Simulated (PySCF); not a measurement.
# C2H8B2O2: electronic excitations at several levels of theory

Aim: compute the electronic excitations of C2H8B2O2 (`CBOBOC`) at several levels, and see how far they spread and what each costs.

The runs use PySCF 2.14.0, with density-fitted response routines of our own; the level of theory stands in each step. All values are computed, except where a source is named. Atoms are numbered from 0 throughout.

### Step 1. The starting structure

14 atoms, charge 0, multiplicity 1; geometry from: GFN2-xTB. The atoms were then displaced at random by about 0.01 Å, so the start is not that level's minimum.

Bonds of the start (Å): C0–B1 1.59, B1–O2 1.29, O2–B3 1.36, B3–O4 1.33, O4–C5 1.40, C0–H6 1.07, C0–H7 1.07, C0–H8 1.11, B1–H9 1.19, B3–H10 1.17, C5–H11 1.09, C5–H12 1.08, C5–H13 1.09.

### Step 2. Relaxing the molecule at PBE0-D3(BJ)/def2-SVP

Job settings and geometry (Å):

```
{"job": {"xc": "PBE0", "basis": "def2-SVP", "d3": "d3bj", "grid": 1, "shake": 0.01, "kind": "geom"}, "charge": 0, "multiplicity": 1}
C     -2.767470    -0.070290     0.358930
B     -1.684430     1.089180     0.487080
O     -0.512150     0.952790    -0.044620
B      0.734060     0.733370    -0.544460
O      1.626900     0.124040     0.233770
C      2.939730    -0.132420    -0.168970
H     -2.473880    -0.856790    -0.302240
H     -2.988090    -0.469140     1.326010
H     -3.728580     0.364440     0.002190
H     -1.932740     2.096140     1.073460
H      0.935190     1.061700    -1.645660
H      3.137740     0.214010    -1.178700
H      3.088120    -1.205600    -0.129580
H      3.618430     0.363540     0.525030
```

The run is started by

```bash
$ OMP_NUM_THREADS=1 python probes_run.py task.json out
```

The driver reads the jobs from task.json and runs them one after another.

Log:

```text
step   0  E = -280.76419919  max force = 0.050941
step   1  E = -280.77022838  max force = 0.008226
step   2  E = -280.77046533  max force = 0.002030
step   3  E = -280.77047422  max force = 0.001092
step   4  E = -280.77049875  max force = 0.000711
step   5  E = -280.77050437  max force = 0.000487
step   6  E = -280.77050693  max force = 0.000619
step   7  E = -280.77051031  max force = 0.000209
optimisation converged
```

Run time: 46 s. Hardware: 1 thread of Arm Neoverse V1, shared host; peak memory 0.49 GiB.

The steps of the relaxation:

```
step  energy from step 0 (eV)  largest force component (eV/Å)
   0                   0.0000                          2.6195
   1                  -0.1641                          0.4230
   2                  -0.1705                          0.1044
   3                  -0.1708                          0.0562
   4                  -0.1714                          0.0366
   5                  -0.1716                          0.0250
   6                  -0.1716                          0.0318
   7                  -0.1717                          0.0107
```

Close pairs (by a distance rule), those that changed most:

```
  bond  before (Å)  after (Å)  change (Å)
 B1–O2       1.294      1.341      +0.046
B3–H10       1.167      1.212      +0.046
 C0–H7       1.069      1.105      +0.035
 C0–H6       1.069      1.100      +0.031
 B1–H9       1.191      1.216      +0.025
 C0–B1       1.592      1.568      -0.024
 B3–O4       1.332      1.350      +0.018
 O2–B3       1.361      1.343      -0.018
```

The final coordinates are the input of the step that follows.

```
                         at the end point                 value
  point group (found at 0.08 Å tolerance)                    C1
rotational constants (GHz, main isotopes)  12.951, 1.394, 1.336
                        dipole moment (D)                  1.53
```

### Step 3. Excited states and response: HF/def2-SVPD

Job settings and geometry (Å):

```
{"job": {"kind": "uv", "xc": "HF", "basis": "def2-SVPD", "ip": true}, "charge": 0, "multiplicity": 1}
C     -2.284210    -0.277580     0.662967
B     -1.194777     0.842475     0.790345
O      0.019969     0.718827     0.236795
B      1.211485     0.402570    -0.295526
O      2.099910    -0.276907     0.460424
C      3.377026    -0.618382    -0.004782
H     -1.985091    -1.123950     0.027824
H     -2.519507    -0.660483     1.671905
H     -3.228893     0.146618     0.283430
H     -1.417830     1.869426     1.402908
H      1.470474     0.738585    -1.431136
H      3.544674    -0.279342    -1.040824
H      3.504330    -1.711615     0.033635
H      4.141651    -0.161732     0.643220
```

Level: TDDFT HF/def2-SVPD, vertical, gas phase, core orbitals frozen in the response.

Log:

```text
final grid: 110224 points
cycle   1  E = -279.3172557717  dE =  9.166e-01  |g| = 6.657e-01  |ddm| = 4.800e+00
cycle   2  E = -279.4061015754  dE = -8.885e-02  |g| = 3.520e-01  |ddm| = 1.479e+00
cycle   3  E = -279.4294140999  dE = -2.331e-02  |g| = 7.237e-02  |ddm| = 4.687e-01
cycle   4  E = -279.4309880538  dE = -1.574e-03  |g| = 1.079e-02  |ddm| = 1.750e-01
cycle   5  E = -279.4310303357  dE = -4.228e-05  |g| = 2.738e-03  |ddm| = 3.618e-02
cycle   6  E = -279.4310339331  dE = -3.597e-06  |g| = 7.361e-04  |ddm| = 1.259e-02
cycle   7  E = -279.4310341859  dE = -2.528e-07  |g| = 2.241e-04  |ddm| = 2.896e-03
cycle   8  E = -279.4310342079  dE = -2.200e-08  |g| = 8.943e-05  |ddm| = 6.973e-04
cycle   9  E = -279.4310342108  dE = -2.923e-09  |g| = 2.250e-05  |ddm| = 2.098e-04
cycle  10  E = -279.4310342111  dE = -3.060e-10  |g| = 6.134e-06  |ddm| = 8.667e-05
converged SCF energy = -279.4310342111

Static polarisability (au): isotropic 57.395, principal 50.171 51.206 70.808

Singlet excitations
state   eV       nm        f      main configurations
  1   7.3533    168.6   0.00330   H->L+4 0.21, H->L+2 0.17, H->L+3 0.16
  2   9.1928    134.9   0.06287   H->L 0.70, H->L+1 0.14
  3   9.2495    134.0   0.03356   H-1->L+3 0.27, H-1->L+2 0.19, H-1->L+5 0.16
  4   9.6398    128.6   0.30721   H->L+3 0.31, H->L+2 0.20
  5   9.8540    125.8   0.02036   H->L+1 0.27, H-2->L 0.24, H->L+2 0.09
  6  10.3547    119.7   0.08523   H-1->L 0.23, H->L+5 0.19, H-2->L+2 0.10
  7  10.3844    119.4   0.21294   H-1->L 0.29, H->L+5 0.17, H->L+3 0.10
  8  10.4526    118.6   0.03364   H->L+4 0.16, H-2->L+1 0.13, H-2->L+3 0.10
  9  10.6318    116.6   0.10977   H-1->L+2 0.16, H-1->L+3 0.12, H-3->L 0.09
 10  10.7027    115.8   0.05023   H-2->L+4 0.21, H->L+7 0.10

Triplet excitations (Tamm-Dancoff, eV): 6.6063 8.2035 8.5518 8.8458
Vertical ionisation energy (delta-SCF) = 10.1648 eV
```

Run time: 25 s. Hardware: 1 thread of Arm Neoverse V1, shared host; peak memory 0.73 GiB.

The orbitals next to the gap, with their largest atomic shares:

```
orbital      eV                       atoms
 HOMO−3  -13.93   O2 22 %, O4 20 %, C5 18 %
 HOMO−2  -13.01   O4 38 %, C5 18 %, H12 9 %
 HOMO−1  -12.92  O4 30 %, B3 20 %, H10 17 %
   HOMO  -11.59   O2 23 %, B1 23 %, C0 18 %
   LUMO    2.00            B3 41 %, B1 35 %
 LUMO+1    2.47   B1 35 %, B3 20 %, C5 12 %
 LUMO+2    3.05    O2 25 %, O4 17 %, B3 9 %
```

With each of the 10 states as a Gaussian band of 0.4 eV half-width at 1/e, the curve within the window shown has maxima at 129 nm (ε 15,000), 119 nm (ε 18,000) L/(mol cm). Beyond the last state computed it falls off for lack of states. The curve at chosen wavelengths:

(nm, ε (L/mol/cm)): (113, 4287), (116, 13001), (119, 18293), (121, 16332), (124, 12258), (127, 13706), (130, 14480), (133, 10875), (135, 7774), (138, 3987), (141, 1620), (144, 492), (147, 110), (149, 35), (152, 7), (155, 9), (158, 26), (161, 59), (163, 85), (166, 120), (169, 134), (172, 120), (175, 89), (177, 66), (180, 37), (183, 18)

Further results of this job:

```
           property  computed
  dipole moment (D)      1.45
polarisability (Å³)      8.51
 HOMO–LUMO gap (eV)     13.59
      −ε(HOMO) (eV)     11.59
```

### Step 4. Excited states and response: LDA/def2-SVPD

Same as in step 3 but for these lines:

```diff
@@ -1,2 +1,2 @@
-{"job": {"kind": "uv", "xc": "HF", "basis": "def2-SVPD", "ip": true}, "charge": 0, "multiplicity": 1}
+{"job": {"kind": "uv", "xc": "LDA", "basis": "def2-SVPD", "ip": true}, "charge": 0, "multiplicity": 1}
 C     -2.284210    -0.277580     0.662967
```

Level: TDDFT LDA/def2-SVPD, vertical, gas phase, core orbitals frozen in the response.

Log:

```text
coarse grid: 11480 points
cycle   1  E = -278.4578305535  dE =  4.535e-01  |g| = 9.278e-01  |ddm| = 5.963e+00
cycle   2  E = -277.7903211859  dE =  6.675e-01  |g| = 2.022e+00  |ddm| = 2.911e+00
cycle   3  E = -278.6259449420  dE = -8.356e-01  |g| = 2.452e-01  |ddm| = 2.075e+00
cycle   4  E = -278.6379981569  dE = -1.205e-02  |g| = 9.992e-02  |ddm| = 3.508e-01
cycle   5  E = -278.6398498219  dE = -1.852e-03  |g| = 4.587e-02  |ddm| = 1.291e-01
cycle   6  E = -278.6402357016  dE = -3.859e-04  |g| = 1.339e-02  |ddm| = 5.027e-02
cycle   7  E = -278.6402720803  dE = -3.638e-05  |g| = 2.004e-03  |ddm| = 1.911e-02
cycle   8  E = -278.6402731892  dE = -1.109e-06  |g| = 4.689e-04  |ddm| = 4.221e-03
final grid: 110224 points
cycle   9  E = -278.7129355816  dE = -5.429e-05  |g| = 4.445e-03  |ddm| = 1.266e-01
cycle  10  E = -278.7129281069  dE =  7.475e-06  |g| = 7.212e-03  |ddm| = 1.302e-02
cycle  11  E = -278.7129404796  dE = -1.237e-05  |g| = 8.433e-04  |ddm| = 7.614e-03
cycle  12  E = -278.7129405896  dE = -1.100e-07  |g| = 3.507e-04  |ddm| = 9.398e-04
cycle  13  E = -278.7129406129  dE = -2.332e-08  |g| = 9.796e-05  |ddm| = 4.301e-04
cycle  14  E = -278.7129406148  dE = -1.843e-09  |g| = 3.660e-05  |ddm| = 1.406e-04
cycle  15  E = -278.7129406150  dE = -2.429e-10  |g| = 9.151e-06  |ddm| = 4.124e-05
converged SCF energy = -278.7129406150

Static polarisability (au): isotropic 69.838, principal 57.266 59.091 93.158

Singlet excitations
state   eV       nm        f      main configurations
  1   5.5507    223.4   0.00167   H->L 0.99
  2   6.3751    194.5   0.00412   H-1->L 0.82, H->L+1 0.15
  3   6.4835    191.2   0.25717   H->L+1 0.77, H-1->L 0.15
  4   6.6450    186.6   0.00779   H-2->L 0.98
  5   6.7566    183.5   0.00656   H->L+2 0.97
  6   7.0720    175.3   0.00804   H->L+3 0.54, H-1->L+1 0.44
  7   7.0787    175.2   0.00286   H-1->L+1 0.54, H->L+3 0.44
  8   7.5458    164.3   0.12955   H-3->L 0.60, H-1->L+2 0.19, H-2->L+1 0.12
  9   7.6499    162.1   0.03831   H-2->L+1 0.67, H-1->L+2 0.16
 10   7.6839    161.4   0.00427   H->L+4 0.50, H-1->L+2 0.40

Triplet excitations (Tamm-Dancoff, eV): 5.2472 5.8496 6.2112 6.4948
Vertical ionisation energy (delta-SCF) = 9.5719 eV
Vertical electron affinity (delta-SCF) = -1.3657 eV
```

It took 2.3 min on 1 thread of Arm Neoverse V1, shared host; peak memory 0.53 GiB.

Key values: HOMO -6.72 eV, LUMO -1.31 eV; lowest singlet 5.55 eV.

### Step 5. Ultraviolet spectrum: PBE/def2-SVPD

Same as in step 4 but for these lines:

```diff
@@ -1,2 +1,2 @@
-{"job": {"kind": "uv", "xc": "LDA", "basis": "def2-SVPD", "ip": true}, "charge": 0, "multiplicity": 1}
+{"job": {"kind": "uv", "xc": "PBE", "basis": "def2-SVPD", "ip": true}, "charge": 0, "multiplicity": 1}
 C     -2.284210    -0.277580     0.662967
```

With the program's defaults for keys left out, this is: TDDFT PBE/def2-SVPD, vertical, gas phase, core orbitals frozen in the response.

Log:

```text
coarse grid: 11480 points
cycle   1  E = -280.4997977522  dE =  4.593e-01  |g| = 9.180e-01  |ddm| = 6.040e+00
cycle   2  E = -279.8698182571  dE =  6.300e-01  |g| = 1.967e+00  |ddm| = 2.911e+00
cycle   3  E = -280.6632558894  dE = -7.934e-01  |g| = 2.333e-01  |ddm| = 2.159e+00
cycle   4  E = -280.6741292539  dE = -1.087e-02  |g| = 9.877e-02  |ddm| = 3.418e-01
cycle   5  E = -280.6760149202  dE = -1.886e-03  |g| = 4.293e-02  |ddm| = 1.276e-01
cycle   6  E = -280.6763540213  dE = -3.391e-04  |g| = 1.281e-02  |ddm| = 4.704e-02
cycle   7  E = -280.6763880419  dE = -3.402e-05  |g| = 1.679e-03  |ddm| = 1.705e-02
cycle   8  E = -280.6763887987  dE = -7.567e-07  |g| = 4.079e-04  |ddm| = 3.720e-03
final grid: 110224 points
cycle   9  E = -280.7475739602  dE = -2.932e-05  |g| = 1.721e-02  |ddm| = 1.399e-01
cycle  10  E = -280.7474178465  dE =  1.561e-04  |g| = 3.295e-02  |ddm| = 4.715e-02
cycle  11  E = -280.7476333138  dE = -2.155e-04  |g| = 3.541e-03  |ddm| = 2.974e-02
cycle  12  E = -280.7476363364  dE = -3.023e-06  |g| = 4.104e-04  |ddm| = 4.469e-03
cycle  13  E = -280.7476363746  dE = -3.826e-08  |g| = 1.761e-04  |ddm| = 8.158e-04
cycle  14  E = -280.7476363794  dE = -4.725e-09  |g| = 8.299e-05  |ddm| = 2.263e-04
cycle  15  E = -280.7476363808  dE = -1.433e-09  |g| = 1.224e-05  |ddm| = 1.079e-04
cycle  16  E = -280.7476363808  dE = -3.604e-11  |g| = 3.143e-06  |ddm| = 2.727e-05
converged SCF energy = -280.7476363808

Static polarisability (au): isotropic 68.605, principal 56.358 58.102 91.355

Singlet excitations
state   eV       nm        f      main configurations
  1   5.6716    218.6   0.00149   H->L 0.99
  2   6.5180    190.2   0.01096   H-1->L 0.72, H->L+1 0.24
  3   6.5902    188.1   0.23552   H->L+1 0.57, H-1->L 0.23, H->L+2 0.14
  4   6.6731    185.8   0.02465   H->L+2 0.85, H->L+1 0.11
  5   6.7739    183.0   0.00617   H-2->L 0.98
  6   6.9893    177.4   0.00079   H->L+3 0.97
  7   7.1794    172.7   0.00768   H-1->L+1 0.98
  8   7.5590    164.0   0.00780   H-1->L+2 0.89, H-3->L 0.09
  9   7.6406    162.3   0.01007   H->L+4 0.95
 10   7.7040    160.9   0.10964   H-2->L+1 0.66, H-3->L 0.16

Triplet excitations (Tamm-Dancoff, eV): 5.2986 5.9248 6.3081 6.5816
Vertical ionisation energy (delta-SCF) = 9.4514 eV
```

It took 2.3 min on 1 thread of Arm Neoverse V1, shared host; peak memory 0.64 GiB.

In short: HOMO -6.62 eV, LUMO -1.06 eV; lowest singlet 5.67 eV.

### Step 6. Ultraviolet spectrum: B3LYP/def2-SVPD

Same as in step 5 but for these lines:

```diff
@@ -1,2 +1,2 @@
-{"job": {"kind": "uv", "xc": "PBE", "basis": "def2-SVPD", "ip": true}, "charge": 0, "multiplicity": 1}
+{"job": {"kind": "uv", "xc": "B3LYP", "basis": "def2-SVPD", "ip": true}, "charge": 0, "multiplicity": 1}
 C     -2.284210    -0.277580     0.662967
```

Level: TDDFT B3LYP/def2-SVPD, vertical, gas phase, core orbitals frozen in the response.

Log:

```text
coarse grid: 11480 points
cycle   1  E = -280.9191095399  dE =  5.308e-01  |g| = 8.661e-01  |ddm| = 5.918e+00
cycle   2  E = -280.6497977975  dE =  2.693e-01  |g| = 1.463e+00  |ddm| = 2.211e+00
cycle   3  E = -281.0629321878  dE = -4.131e-01  |g| = 1.206e-01  |ddm| = 1.372e+00
cycle   4  E = -281.0656295570  dE = -2.697e-03  |g| = 5.409e-02  |ddm| = 1.926e-01
cycle   5  E = -281.0662863286  dE = -6.568e-04  |g| = 1.532e-02  |ddm| = 6.840e-02
cycle   6  E = -281.0663258058  dE = -3.948e-05  |g| = 5.268e-03  |ddm| = 1.747e-02
cycle   7  E = -281.0663312660  dE = -5.460e-06  |g| = 3.946e-04  |ddm| = 5.512e-03
final grid: 110224 points
cycle   8  E = -281.1287054645  dE = -4.354e-05  |g| = 4.941e-03  |ddm| = 1.148e-01
cycle   9  E = -281.1287024105  dE =  3.054e-06  |g| = 6.160e-03  |ddm| = 1.426e-02
cycle  10  E = -281.1287115400  dE = -9.130e-06  |g| = 5.503e-04  |ddm| = 6.803e-03
cycle  11  E = -281.1287115973  dE = -5.724e-08  |g| = 1.762e-04  |ddm| = 7.424e-04
cycle  12  E = -281.1287116026  dE = -5.312e-09  |g| = 3.411e-05  |ddm| = 2.081e-04
cycle  13  E = -281.1287116029  dE = -3.151e-10  |g| = 7.837e-06  |ddm| = 9.565e-05
converged SCF energy = -281.1287116029

Static polarisability (au): isotropic 65.220, principal 54.606 56.123 84.933

Singlet excitations
state   eV       nm        f      main configurations
  1   6.1559    201.4   0.00177   H->L 0.96
  2   7.2916    170.0   0.21278   H->L+1 0.65, H->L+2 0.30
  3   7.3829    167.9   0.06532   H->L+2 0.65, H->L+1 0.32
  4   7.6992    161.0   0.01680   H-1->L+1 0.88, H-1->L 0.09
  5   7.7427    160.1   0.00845   H->L+3 0.82
  6   7.7790    159.4   0.06017   H-1->L 0.74, H-1->L+1 0.08, H->L+3 0.08
  7   7.8463    158.0   0.02176   H-2->L 0.83, H-1->L 0.09
  8   8.3406    148.7   0.00573   H-1->L+2 0.84
  9   8.3782    148.0   0.04874   H->L+4 0.79
 10   8.4459    146.8   0.04240   H-2->L+1 0.89

Triplet excitations (Tamm-Dancoff, eV): 5.7351 6.5619 7.2022 7.2386
Vertical ionisation energy (delta-SCF) = 9.9307 eV
```

Run time: 1.8 min. Hardware: 1 thread of Arm Neoverse V1, shared host; peak memory 0.82 GiB.

Key values: HOMO -7.82 eV, LUMO -0.25 eV; lowest singlet 6.16 eV.

### Step 7. Ultraviolet spectrum: PBE0/def2-SVPD

Same as in step 6 but for these lines:

```diff
@@ -1,2 +1,2 @@
-{"job": {"kind": "uv", "xc": "B3LYP", "basis": "def2-SVPD", "ip": true}, "charge": 0, "multiplicity": 1}
+{"job": {"kind": "uv", "xc": "PBE0", "basis": "def2-SVPD", "ip": true}, "charge": 0, "multiplicity": 1}
 C     -2.284210    -0.277580     0.662967
```

Level: TDDFT PBE0/def2-SVPD, vertical, gas phase, core orbitals frozen in the response.

Log:

```text
coarse grid: 11480 points
cycle   1  E = -280.6079990732  dE =  5.376e-01  |g| = 7.668e-01  |ddm| = 5.429e+00
cycle   2  E = -280.4547084447  dE =  1.533e-01  |g| = 1.183e+00  |ddm| = 1.904e+00
cycle   3  E = -280.7229189317  dE = -2.682e-01  |g| = 9.082e-02  |ddm| = 1.115e+00
cycle   4  E = -280.7244222127  dE = -1.503e-03  |g| = 4.041e-02  |ddm| = 1.386e-01
cycle   5  E = -280.7247964856  dE = -3.743e-04  |g| = 1.034e-02  |ddm| = 5.056e-02
cycle   6  E = -280.7248141364  dE = -1.765e-05  |g| = 3.829e-03  |ddm| = 1.233e-02
cycle   7  E = -280.7248169933  dE = -2.857e-06  |g| = 2.929e-04  |ddm| = 3.911e-03
final grid: 110224 points
cycle   8  E = -280.7778419353  dE = -3.071e-05  |g| = 1.031e-02  |ddm| = 9.384e-02
cycle   9  E = -280.7778219683  dE =  1.997e-05  |g| = 1.468e-02  |ddm| = 2.528e-02
cycle  10  E = -280.7778635545  dE = -4.159e-05  |g| = 1.181e-03  |ddm| = 1.379e-02
cycle  11  E = -280.7778638898  dE = -3.353e-07  |g| = 1.449e-04  |ddm| = 1.602e-03
cycle  12  E = -280.7778638939  dE = -4.166e-09  |g| = 5.200e-05  |ddm| = 3.592e-04
cycle  13  E = -280.7778638946  dE = -6.119e-10  |g| = 2.118e-05  |ddm| = 1.243e-04
converged SCF energy = -280.7778638946

Static polarisability (au): isotropic 64.459, principal 53.949 55.486 83.942

Singlet excitations
state   eV       nm        f      main configurations
  1   6.2211    199.3   0.00185   H->L 0.95
  2   7.4893    165.5   0.26311   H->L+1 0.81, H->L+2 0.15
  3   7.6118    162.9   0.03014   H->L+2 0.79, H->L+1 0.16
  4   7.8155    158.6   0.01449   H-1->L+1 0.94
  5   7.9921    155.1   0.08763   H-1->L 0.83, H-2->L 0.08
  6   8.0403    154.2   0.01167   H->L+3 0.70, H-2->L 0.13, H-1->L 0.09
  7   8.0939    153.2   0.01785   H-2->L 0.71, H->L+3 0.17
  8   8.5967    144.2   0.00695   H-1->L+2 0.85
  9   8.6335    143.6   0.07957   H-2->L+1 0.66, H->L+4 0.19
 10   8.6667    143.1   0.01903   H->L+4 0.59, H-2->L+1 0.22

Triplet excitations (Tamm-Dancoff, eV): 5.7114 6.6896 7.2268 7.3058
Vertical ionisation energy (delta-SCF) = 9.9603 eV
```

Run time: 100 s. Hardware: 1 thread of Arm Neoverse V1, shared host; peak memory 0.82 GiB.

This run: HOMO -8.03 eV, LUMO -0.02 eV; lowest singlet 6.22 eV.

### Step 8. Ultraviolet spectrum: BHandHLYP/def2-SVPD

Same as in step 7 but for these lines:

```diff
@@ -1,2 +1,2 @@
-{"job": {"kind": "uv", "xc": "PBE0", "basis": "def2-SVPD", "ip": true}, "charge": 0, "multiplicity": 1}
+{"job": {"kind": "uv", "xc": "BHandHLYP", "basis": "def2-SVPD", "ip": true}, "charge": 0, "multiplicity": 1}
 C     -2.284210    -0.277580     0.662967
```

Method: TDDFT BHandHLYP/def2-SVPD, vertical, gas phase, core orbitals frozen in the response.

Log:

```text
coarse grid: 11480 points
cycle   1  E = -280.8147610483  dE =  6.538e-01  |g| = 7.341e-01  |ddm| = 5.328e+00
cycle   2  E = -280.7941230159  dE =  2.064e-02  |g| = 8.364e-01  |ddm| = 1.674e+00
cycle   3  E = -280.9219658541  dE = -1.278e-01  |g| = 5.479e-02  |ddm| = 8.059e-01
cycle   4  E = -280.9225044001  dE = -5.385e-04  |g| = 2.739e-02  |ddm| = 1.102e-01
cycle   5  E = -280.9226901797  dE = -1.858e-04  |g| = 4.200e-03  |ddm| = 3.817e-02
cycle   6  E = -280.9226930728  dE = -2.893e-06  |g| = 2.113e-03  |ddm| = 6.845e-03
final grid: 110224 points
cycle   7  E = -280.9636943321  dE = -1.926e-05  |g| = 3.151e-03  |ddm| = 6.937e-02
cycle   8  E = -280.9636940281  dE =  3.041e-07  |g| = 3.558e-03  |ddm| = 8.958e-03
cycle   9  E = -280.9636965106  dE = -2.483e-06  |g| = 3.491e-04  |ddm| = 3.197e-03
cycle  10  E = -280.9636965338  dE = -2.319e-08  |g| = 1.201e-04  |ddm| = 5.170e-04
cycle  11  E = -280.9636965371  dE = -3.309e-09  |g| = 1.171e-05  |ddm| = 2.181e-04
cycle  12  E = -280.9636965372  dE = -4.206e-11  |g| = 5.752e-06  |ddm| = 3.496e-05
converged SCF energy = -280.9636965372

Static polarisability (au): isotropic 61.387, principal 52.343 53.651 78.168

Singlet excitations
state   eV       nm        f      main configurations
  1   6.6521    186.4   0.00220   H->L+1 0.61, H->L 0.26
  2   8.1726    151.7   0.12931   H->L 0.47, H->L+2 0.28, H->L+1 0.18
  3   8.3076    149.2   0.18482   H->L+2 0.33, H->L+3 0.29, H->L 0.12
  4   8.3600    148.3   0.04463   H-1->L+2 0.44, H-1->L+3 0.34
  5   8.7323    142.0   0.00686   H->L+3 0.47, H->L+2 0.19, H-2->L 0.15
  6   9.0882    136.4   0.11325   H-1->L 0.61, H-1->L+1 0.16
  7   9.2419    134.2   0.00687   H-2->L+1 0.39, H-2->L 0.13, H->L+4 0.10
  8   9.2869    133.5   0.10221   H->L+4 0.28, H->L+5 0.26, H-2->L+3 0.14
  9   9.3582    132.5   0.09891   H-1->L+1 0.33, H-2->L+2 0.19, H->L+5 0.10
 10   9.3849    132.1   0.04664   H-2->L+2 0.25, H->L+4 0.22, H-1->L+1 0.14

Triplet excitations (Tamm-Dancoff, eV): 6.1382 7.3743 7.7189 8.0413
Vertical ionisation energy (delta-SCF) = 10.3520 eV
```

Run time: 1.8 min. Hardware: 1 thread of Arm Neoverse V1, shared host; peak memory 0.82 GiB.

In short: HOMO -9.42 eV, LUMO 0.91 eV; lowest singlet 6.65 eV.

[end of part 1 of 2]
